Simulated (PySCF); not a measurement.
# TMS (C4H12Si): NMR shifts at several levels of theory, part 2 of 2

PySCF 2.14.0. Atoms count from 0. The steps go on from the part before.

### 8 NMR shieldings: PBE0/ANO-RCC-VDZP

The job: settings as JSON, then the geometry in Å.

```
{"job": {"kind": "nmr", "xc": "PBE0", "basis": "ANO-RCC-VDZP", "pop": false}, "charge": 0, "multiplicity": 1}
C     -0.406572    -1.213421    -1.419378
Si    -0.001168    -0.000673    -0.001754
C      0.008130     1.785545    -0.675355
C     -1.319794    -0.154927     1.370252
C      1.716091    -0.415535     0.721562
H     -1.379676    -1.003559    -1.853159
H     -0.418731    -2.241638    -1.070248
H      0.327027    -1.147965    -2.217335
H      0.242457     2.501867     0.106393
H     -0.958122     2.057909    -1.089187
H      0.746490     1.907664    -1.462097
H     -2.312057     0.075313     0.994143
H     -1.350945    -1.160472     1.779082
H     -1.116988     0.525824     2.191677
H      1.746276    -1.426357     1.117085
H      2.493128    -0.336762    -0.032799
H      1.977455     0.259220     1.531210
```

Method: GIAO PBE0/ANO-RCC-VDZP NMR shielding, non-relativistic, gas phase.

Output:

```text
coarse grid: 13408 points
cycle   1  E = -448.7050214067  dE =  1.663e-02  |g| = 5.865e-01  |ddm| = 5.166e+00
cycle   2  E = -448.6909853878  dE =  1.404e-02  |g| = 6.230e-01  |ddm| = 1.186e+00
cycle   3  E = -448.7944855047  dE = -1.035e-01  |g| = 1.310e-02  |ddm| = 6.521e-01
cycle   4  E = -448.7945219623  dE = -3.646e-05  |g| = 8.604e-03  |ddm| = 2.723e-02
cycle   5  E = -448.7945452955  dE = -2.333e-05  |g| = 3.727e-04  |ddm| = 1.023e-02
cycle   6  E = -448.7945453410  dE = -4.544e-08  |g| = 4.708e-05  |ddm| = 5.972e-04
final grid: 121224 points
cycle   7  E = -448.7902866040  dE = -3.642e-05  |g| = 8.313e-03  |ddm| = 4.229e-02
cycle   8  E = -448.7902832438  dE =  3.360e-06  |g| = 9.158e-03  |ddm| = 1.557e-02
cycle   9  E = -448.7903048097  dE = -2.157e-05  |g| = 9.752e-05  |ddm| = 8.489e-03
cycle  10  E = -448.7903048111  dE = -1.456e-09  |g| = 6.970e-05  |ddm| = 1.607e-04
cycle  11  E = -448.7903048126  dE = -1.494e-09  |g| = 8.363e-06  |ddm| = 8.530e-05
cycle  12  E = -448.7903048126  dE = -1.887e-11  |g| = 2.340e-06  |ddm| = 1.165e-05
converged SCF energy = -448.7903048126

GIAO shielding tensors (ppm)
atom      isotropic    diamagn.    paramagn.     s11        s22        s33       span
  0 C      190.419     239.944     -49.524    186.282    186.361    198.615     12.333
  1 Si     391.669     891.067    -499.398    391.387    391.652    391.969      0.582
  2 C      190.379     239.945     -49.566    186.217    186.313    198.607     12.391
  3 C      190.382     239.934     -49.553    186.240    186.283    198.621     12.381
  4 C      190.377     239.935     -49.558    186.202    186.311    198.618     12.415
  5 H       31.762      30.406       1.356     27.695     29.234     38.356     10.661
  6 H       31.758      30.402       1.356     27.689     29.226     38.360     10.671
  7 H       31.764      30.410       1.354     27.700     29.238     38.353     10.653
  8 H       31.767      30.419       1.347     27.704     29.241     38.355     10.651
  9 H       31.764      30.413       1.351     27.704     29.233     38.355     10.651
 10 H       31.767      30.416       1.351     27.705     29.239     38.357     10.652
 11 H       31.766      30.411       1.355     27.701     29.232     38.366     10.665
 12 H       31.762      30.409       1.353     27.698     29.228     38.359     10.661
 13 H       31.764      30.417       1.347     27.705     29.244     38.344     10.639
 14 H       31.764      30.414       1.350     27.705     29.230     38.357     10.653
 15 H       31.766      30.414       1.352     27.701     29.235     38.361     10.660
 16 H       31.768      30.422       1.346     27.708     29.245     38.353     10.645
```

It took 17 s on 1 thread, shared host.

In short: δ C0 0.0, Si1 0.0, H5 0.00 ppm (means over like atoms).

### 9 Nuclear shieldings: PBE0/pcseg-1

Settings changed since step 8:

```diff
@@ -1,2 +1,2 @@
-{"job": {"kind": "nmr", "xc": "PBE0", "basis": "ANO-RCC-VDZP", "pop": false}, "charge": 0, "multiplicity": 1}
+{"job": {"kind": "nmr", "xc": "PBE0", "basis": "pcseg-1", "pop": false}, "charge": 0, "multiplicity": 1}
 C     -0.406572    -1.213421    -1.419378
```

With the program's defaults for keys left out, this is: GIAO PBE0/pcseg-1 NMR shielding, non-relativistic, gas phase.

Output:

```text
coarse grid: 13408 points
cycle   1  E = -448.7104186009  dE =  7.014e-03  |g| = 5.330e-01  |ddm| = 3.723e+00
cycle   2  E = -448.6993603809  dE =  1.106e-02  |g| = 5.678e-01  |ddm| = 1.010e+00
cycle   3  E = -448.7857340396  dE = -8.637e-02  |g| = 1.017e-02  |ddm| = 5.317e-01
cycle   4  E = -448.7857570287  dE = -2.299e-05  |g| = 6.368e-03  |ddm| = 2.712e-02
cycle   5  E = -448.7857697373  dE = -1.271e-05  |g| = 3.163e-04  |ddm| = 1.078e-02
cycle   6  E = -448.7857697703  dE = -3.300e-08  |g| = 4.223e-05  |ddm| = 5.556e-04
final grid: 121224 points
cycle   7  E = -448.8149558156  dE = -2.387e-05  |g| = 8.334e-03  |ddm| = 2.069e-02
cycle   8  E = -448.8149523311  dE =  3.485e-06  |g| = 9.184e-03  |ddm| = 1.569e-02
cycle   9  E = -448.8149742909  dE = -2.196e-05  |g| = 6.736e-05  |ddm| = 8.056e-03
cycle  10  E = -448.8149742920  dE = -1.073e-09  |g| = 3.243e-05  |ddm| = 1.427e-04
cycle  11  E = -448.8149742923  dE = -2.865e-10  |g| = 8.646e-06  |ddm| = 5.145e-05
converged SCF energy = -448.8149742923

GIAO shielding tensors (ppm)
atom      isotropic    diamagn.    paramagn.     s11        s22        s33       span
  0 C      196.988     253.843     -56.855    193.934    194.009    203.021      9.087
  1 Si     340.532     881.601    -541.069    340.206    340.518    340.873      0.666
  2 C      196.948     253.853     -56.905    193.870    193.965    203.010      9.139
  3 C      196.951     253.840     -56.889    193.894    193.936    203.021      9.127
  4 C      196.948     253.845     -56.897    193.859    193.967    203.019      9.160
  5 H       31.871      31.685       0.186     27.400     29.281     38.932     11.532
  6 H       31.868      31.681       0.187     27.395     29.272     38.937     11.542
  7 H       31.873      31.690       0.182     27.404     29.285     38.928     11.524
  8 H       31.875      31.704       0.171     27.406     29.287     38.931     11.525
  9 H       31.873      31.696       0.177     27.408     29.278     38.933     11.525
 10 H       31.875      31.700       0.175     27.408     29.284     38.934     11.526
 11 H       31.875      31.695       0.181     27.406     29.278     38.942     11.537
 12 H       31.871      31.691       0.179     27.402     29.274     38.936     11.534
 13 H       31.872      31.702       0.170     27.408     29.289     38.920     11.512
 14 H       31.873      31.698       0.174     27.408     29.276     38.934     11.526
 15 H       31.875      31.698       0.177     27.405     29.281     38.938     11.533
 16 H       31.876      31.708       0.168     27.410     29.291     38.928     11.519
```

Run time: 8.2 s. Hardware: 1 thread, shared host.

Key values: δ C0 0.0, Si1 0.0, H5 0.00 ppm (means over like atoms).

### 10 Shielding tensors: PBE0/MINI

Settings changed since step 9:

```diff
@@ -1,2 +1,2 @@
-{"job": {"kind": "nmr", "xc": "PBE0", "basis": "pcseg-1", "pop": false}, "charge": 0, "multiplicity": 1}
+{"job": {"kind": "nmr", "xc": "PBE0", "basis": "MINI", "pop": false}, "charge": 0, "multiplicity": 1}
 C     -0.406572    -1.213421    -1.419378
```

Method: GIAO PBE0/MINI NMR shielding, non-relativistic, gas phase.

Output:

```text
coarse grid: 13408 points
cycle   1  E = -445.8985463779  dE =  1.089e-01  |g| = 3.503e-01  |ddm| = 5.388e+00
cycle   2  E = -445.9119465067  dE = -1.340e-02  |g| = 2.923e-01  |ddm| = 1.172e+00
cycle   3  E = -445.9412869607  dE = -2.934e-02  |g| = 2.761e-03  |ddm| = 5.209e-01
cycle   4  E = -445.9412908449  dE = -3.884e-06  |g| = 4.744e-04  |ddm| = 9.223e-03
final grid: 121224 points
cycle   5  E = -445.9526368634  dE = -1.216e-05  |g| = 3.978e-03  |ddm| = 1.967e-02
cycle   6  E = -445.9526387284  dE = -1.865e-06  |g| = 3.306e-03  |ddm| = 1.269e-02
cycle   7  E = -445.9526424431  dE = -3.715e-06  |g| = 8.351e-05  |ddm| = 5.763e-03
cycle   8  E = -445.9526424465  dE = -3.413e-09  |g| = 1.749e-05  |ddm| = 2.587e-04
cycle   9  E = -445.9526424466  dE = -1.131e-10  |g| = 6.482e-06  |ddm| = 4.551e-05
converged SCF energy = -445.9526424466

GIAO shielding tensors (ppm)
atom      isotropic    diamagn.    paramagn.     s11        s22        s33       span
  0 C      226.751     240.062     -13.311    220.025    230.086    230.142     10.117
  1 Si     615.763     868.924    -253.161    615.539    615.758    615.993      0.454
  2 C      226.726     240.067     -13.341    220.024    230.035    230.118     10.093
  3 C      226.730     240.046     -13.316    220.043    230.066    230.082     10.039
  4 C      226.728     240.052     -13.324    220.039    230.036    230.110     10.071
  5 H       30.722      26.968       3.753     24.530     27.898     39.737     15.206
  6 H       30.718      26.963       3.756     24.527     27.889     39.739     15.213
  7 H       30.723      26.970       3.753     24.533     27.903     39.733     15.201
  8 H       30.722      26.972       3.750     24.529     27.903     39.735     15.206
  9 H       30.721      26.977       3.744     24.537     27.892     39.735     15.199
 10 H       30.723      26.975       3.748     24.534     27.899     39.737     15.203
 11 H       30.723      26.974       3.749     24.533     27.892     39.745     15.212
 12 H       30.720      26.967       3.752     24.532     27.888     39.739     15.207
 13 H       30.720      26.969       3.752     24.532     27.904     39.726     15.194
 14 H       30.721      26.973       3.748     24.537     27.888     39.737     15.200
 15 H       30.723      26.972       3.750     24.532     27.895     39.742     15.210
 16 H       30.724      26.973       3.751     24.532     27.906     39.733     15.201
```

Run time: 2.4 s. Hardware: 1 thread, shared host.

In short: δ C0 0.0, Si1 0.0, H5 0.00 ppm (means over like atoms).

### 11 NMR shieldings: HF/pcSseg-1

Settings changed since step 10:

```diff
@@ -1,2 +1,2 @@
-{"job": {"kind": "nmr", "xc": "PBE0", "basis": "MINI", "pop": false}, "charge": 0, "multiplicity": 1}
+{"job": {"kind": "nmr", "xc": "HF", "basis": "pcSseg-1", "pop": false}, "charge": 0, "multiplicity": 1}
 C     -0.406572    -1.213421    -1.419378
```

Level: GIAO HF/pcSseg-1 NMR shielding, non-relativistic, gas phase.

Output:

```text
final grid: 121224 points
cycle   1  E = -447.3418797963  dE =  3.453e-01  |g| = 3.432e-01  |ddm| = 3.247e+00
cycle   2  E = -447.3857355918  dE = -4.386e-02  |g| = 8.545e-02  |ddm| = 4.251e-01
cycle   3  E = -447.3891599357  dE = -3.424e-03  |g| = 1.425e-02  |ddm| = 1.537e-01
cycle   4  E = -447.3892253990  dE = -6.546e-05  |g| = 3.260e-03  |ddm| = 1.864e-02
cycle   5  E = -447.3892305866  dE = -5.188e-06  |g| = 8.159e-04  |ddm| = 6.424e-03
cycle   6  E = -447.3892308934  dE = -3.068e-07  |g| = 2.010e-04  |ddm| = 1.285e-03
cycle   7  E = -447.3892309199  dE = -2.651e-08  |g| = 2.629e-05  |ddm| = 5.143e-04
cycle   8  E = -447.3892309204  dE = -4.773e-10  |g| = 6.594e-06  |ddm| = 7.290e-05
converged SCF energy = -447.3892309204

GIAO shielding tensors (ppm)
atom      isotropic    diamagn.    paramagn.     s11        s22        s33       span
  0 C      193.406     254.699     -61.293    191.397    191.473    197.347      5.950
  1 Si     393.295     876.534    -483.239    393.008    393.262    393.615      0.607
  2 C      193.372     254.713     -61.341    191.340    191.434    197.342      6.002
  3 C      193.373     254.697     -61.325    191.360    191.405    197.355      5.995
  4 C      193.371     254.706     -61.335    191.327    191.433    197.353      6.026
  5 H       32.148      32.066       0.082     27.623     29.388     39.434     11.812
  6 H       32.145      32.062       0.083     27.617     29.380     39.439     11.822
  7 H       32.150      32.072       0.078     27.626     29.392     39.430     11.804
  8 H       32.152      32.087       0.065     27.629     29.395     39.432     11.803
  9 H       32.151      32.077       0.073     27.631     29.386     39.435     11.805
 10 H       32.153      32.082       0.071     27.631     29.392     39.436     11.804
 11 H       32.154      32.076       0.077     27.629     29.386     39.445     11.816
 12 H       32.149      32.072       0.076     27.625     29.382     39.438     11.813
 13 H       32.150      32.085       0.065     27.631     29.398     39.421     11.790
 14 H       32.151      32.080       0.071     27.631     29.384     39.437     11.806
 15 H       32.153      32.081       0.072     27.629     29.390     39.440     11.812
 16 H       32.154      32.091       0.063     27.633     29.399     39.430     11.796
```

Wall time 5.8 s (1 thread, shared host).

Key values: δ C0 0.0, Si1 0.0, H5 0.00 ppm (means over like atoms).

### 12 NMR shieldings: LDA/pcSseg-1

Settings changed since step 11:

```diff
@@ -1,2 +1,2 @@
-{"job": {"kind": "nmr", "xc": "HF", "basis": "pcSseg-1", "pop": false}, "charge": 0, "multiplicity": 1}
+{"job": {"kind": "nmr", "xc": "LDA", "basis": "pcSseg-1", "pop": false}, "charge": 0, "multiplicity": 1}
 C     -0.406572    -1.213421    -1.419378
```

Method: GIAO LDA/pcSseg-1 NMR shielding, non-relativistic, gas phase.

Output:

```text
coarse grid: 13408 points
cycle   1  E = -446.2102702522  dE = -1.198e-02  |g| = 8.833e-01  |ddm| = 3.517e+00
cycle   2  E = -445.9275230224  dE =  2.827e-01  |g| = 1.323e+00  |ddm| = 1.907e+00
cycle   3  E = -446.4109009267  dE = -4.834e-01  |g| = 3.650e-02  |ddm| = 1.276e+00
cycle   4  E = -446.4111797141  dE = -2.788e-04  |g| = 2.237e-02  |ddm| = 7.433e-02
cycle   5  E = -446.4113174453  dE = -1.377e-04  |g| = 8.423e-04  |ddm| = 2.929e-02
cycle   6  E = -446.4113176148  dE = -1.695e-07  |g| = 2.100e-04  |ddm| = 1.014e-03
final grid: 121224 points
cycle   7  E = -446.4543621601  dE = -3.186e-05  |g| = 5.657e-03  |ddm| = 2.077e-02
cycle   8  E = -446.4543504416  dE =  1.172e-05  |g| = 8.803e-03  |ddm| = 1.182e-02
cycle   9  E = -446.4543703963  dE = -1.995e-05  |g| = 2.528e-04  |ddm| = 7.284e-03
cycle  10  E = -446.4543704066  dE = -1.027e-08  |g| = 8.884e-05  |ddm| = 3.269e-04
cycle  11  E = -446.4543704084  dE = -1.817e-09  |g| = 2.647e-05  |ddm| = 1.240e-04
cycle  12  E = -446.4543704085  dE = -1.666e-10  |g| = 8.730e-06  |ddm| = 2.942e-05
converged SCF energy = -446.4543704085

GIAO shielding tensors (ppm)
atom      isotropic    diamagn.    paramagn.     s11        s22        s33       span
  0 C      183.341     254.025     -70.684    179.071    179.167    191.786     12.715
  1 Si     314.193     882.008    -567.815    313.847    314.178    314.554      0.707
  2 C      183.297     254.036     -70.739    178.994    179.121    191.776     12.782
  3 C      183.305     254.021     -70.716    179.032    179.088    191.795     12.763
  4 C      183.300     254.027     -70.728    178.985    179.123    191.791     12.806
  5 H       31.272      31.080       0.193     27.045     28.703     38.069     11.024
  6 H       31.269      31.076       0.194     27.039     28.695     38.074     11.035
  7 H       31.274      31.084       0.190     27.050     28.707     38.065     11.016
  8 H       31.277      31.098       0.179     27.053     28.710     38.068     11.015
  9 H       31.274      31.090       0.185     27.054     28.701     38.068     11.015
 10 H       31.277      31.094       0.183     27.054     28.706     38.070     11.016
 11 H       31.277      31.088       0.189     27.051     28.700     38.080     11.029
 12 H       31.272      31.085       0.187     27.047     28.697     38.073     11.025
 13 H       31.274      31.096       0.178     27.055     28.712     38.056     11.001
 14 H       31.274      31.092       0.182     27.054     28.699     38.071     11.017
 15 H       31.276      31.092       0.184     27.051     28.703     38.075     11.024
 16 H       31.278      31.102       0.177     27.057     28.713     38.065     11.008
```

Run time: 12 s. Hardware: 1 thread, shared host.

In short: δ C0 0.0, Si1 0.0, H5 0.00 ppm (means over like atoms).

### 13 NMR shieldings: PBE/pcSseg-1

Settings changed since step 12:

```diff
@@ -1,2 +1,2 @@
-{"job": {"kind": "nmr", "xc": "LDA", "basis": "pcSseg-1", "pop": false}, "charge": 0, "multiplicity": 1}
+{"job": {"kind": "nmr", "xc": "PBE", "basis": "pcSseg-1", "pop": false}, "charge": 0, "multiplicity": 1}
 C     -0.406572    -1.213421    -1.419378
```

Method: GIAO PBE/pcSseg-1 NMR shielding, non-relativistic, gas phase.

Output:

```text
coarse grid: 13408 points
cycle   1  E = -448.5392807171  dE = -2.073e-02  |g| = 8.428e-01  |ddm| = 3.514e+00
cycle   2  E = -448.3048293154  dE =  2.345e-01  |g| = 1.230e+00  |ddm| = 1.837e+00
cycle   3  E = -448.7243687148  dE = -4.195e-01  |g| = 3.416e-02  |ddm| = 1.206e+00
cycle   4  E = -448.7245889724  dE = -2.203e-04  |g| = 2.297e-02  |ddm| = 7.440e-02
cycle   5  E = -448.7247417975  dE = -1.528e-04  |g| = 9.305e-04  |ddm| = 2.994e-02
cycle   6  E = -448.7247418544  dE = -5.692e-08  |g| = 3.252e-04  |ddm| = 1.018e-03
final grid: 121224 points
cycle   7  E = -448.7645485382  dE = -1.705e-05  |g| = 1.499e-02  |ddm| = 2.894e-02
cycle   8  E = -448.7644737954  dE =  7.474e-05  |g| = 2.261e-02  |ddm| = 3.086e-02
cycle   9  E = -448.7646059054  dE = -1.321e-04  |g| = 4.941e-04  |ddm| = 1.878e-02
cycle  10  E = -448.7646059251  dE = -1.972e-08  |g| = 6.295e-05  |ddm| = 3.187e-04
cycle  11  E = -448.7646059257  dE = -6.473e-10  |g| = 3.929e-05  |ddm| = 1.143e-04
cycle  12  E = -448.7646059262  dE = -4.073e-10  |g| = 7.783e-06  |ddm| = 4.181e-05
converged SCF energy = -448.7646059262

GIAO shielding tensors (ppm)
atom      isotropic    diamagn.    paramagn.     s11        s22        s33       span
  0 C      182.650     253.327     -70.677    179.059    179.150    189.739     10.680
  1 Si     330.547     881.660    -551.113    330.223    330.530    330.886      0.663
  2 C      182.612     253.338     -70.726    178.993    179.110    189.734     10.741
  3 C      182.619     253.323     -70.704    179.029    179.076    189.752     10.723
  4 C      182.615     253.329     -70.714    178.984    179.113    189.748     10.764
  5 H       31.637      31.513       0.124     27.574     29.139     38.199     10.625
  6 H       31.634      31.510       0.124     27.568     29.131     38.204     10.635
  7 H       31.639      31.518       0.120     27.578     29.143     38.195     10.617
  8 H       31.642      31.533       0.109     27.581     29.146     38.198     10.617
  9 H       31.639      31.524       0.116     27.582     29.137     38.199     10.617
 10 H       31.642      31.528       0.113     27.582     29.143     38.200     10.618
 11 H       31.642      31.522       0.120     27.580     29.137     38.209     10.630
 12 H       31.638      31.520       0.118     27.576     29.133     38.203     10.627
 13 H       31.639      31.530       0.109     27.583     29.148     38.187     10.604
 14 H       31.640      31.526       0.113     27.583     29.135     38.201     10.618
 15 H       31.641      31.526       0.115     27.579     29.140     38.205     10.625
 16 H       31.643      31.536       0.107     27.585     29.149     38.196     10.611
```

It took 16 s on 1 thread, shared host.

In short: δ C0 0.0, Si1 0.0, H5 0.00 ppm (means over like atoms).

### 14 Run by run: NMR shifts

Isotropic shieldings (ppm), means over like atoms, with basis size and wall time:

| run | C0 | H5 | Si1 | functions | time |
| --- | --- | --- | --- | --- | --- |
| PBE0/6-311G** | 190.4 | 32.08 | 353.3 | 170 | 13 s |
| PBE0/6-31++G** | 198.5 | 31.85 | 407.9 | 166 | 12 s |
| PBE0/def2-SVPD | 194.1 | 31.88 | 384.7 | 200 | 16 s |
| PBE0/aug-pcSseg-1 | 187.4 | 31.66 | 349.1 | 245 | 24 s |
| PBE0/IGLO-II | 189.0 | 32.10 | 350.9 | 195 | 14 s |
| PBE0/Sadlej pVTZ | 197.4 | 32.08 | 352.3 | 236 | 25 s |
| PBE0/ANO-RCC-VDZP | 190.4 | 31.76 | 391.7 | 134 | 17 s |
| PBE0/pcseg-1 | 197.0 | 31.87 | 340.5 | 134 | 8.2 s |
| PBE0/MINI | 226.7 | 30.72 | 615.8 | 41 | 2.4 s |
| HF/pcSseg-1 | 193.4 | 32.15 | 393.3 | 152 | 5.8 s |
| LDA/pcSseg-1 | 183.3 | 31.27 | 314.2 | 152 | 12 s |
| PBE/pcSseg-1 | 182.6 | 31.64 | 330.5 | 152 | 16 s |

### 15 Summary of results

This closing draws on all 2 parts.

```
                                                                  quantity                                             value
shieldings of C, H, Si (PBE0/6-311G**, a mean where the table joins atoms)                  C0 190.4, H5 32.1, Si1 353.3 ppm
                                             range of the shielding of Si1                                314.2 to 615.8 ppm
                                             property runs in this session  12, of which 0 failed and 1 gave unsound results
```

In words: Single values in the summary come from the first run of each kind that ended normally (PBE0/6-311G**), which need not be the best level. Across the 12 runs the shielding of Si1 moves most, between 314.2 (LDA/pcSseg-1) and 615.8 ppm (PBE0/MINI). A minimal basis is unusable for shieldings, so that end is no result.
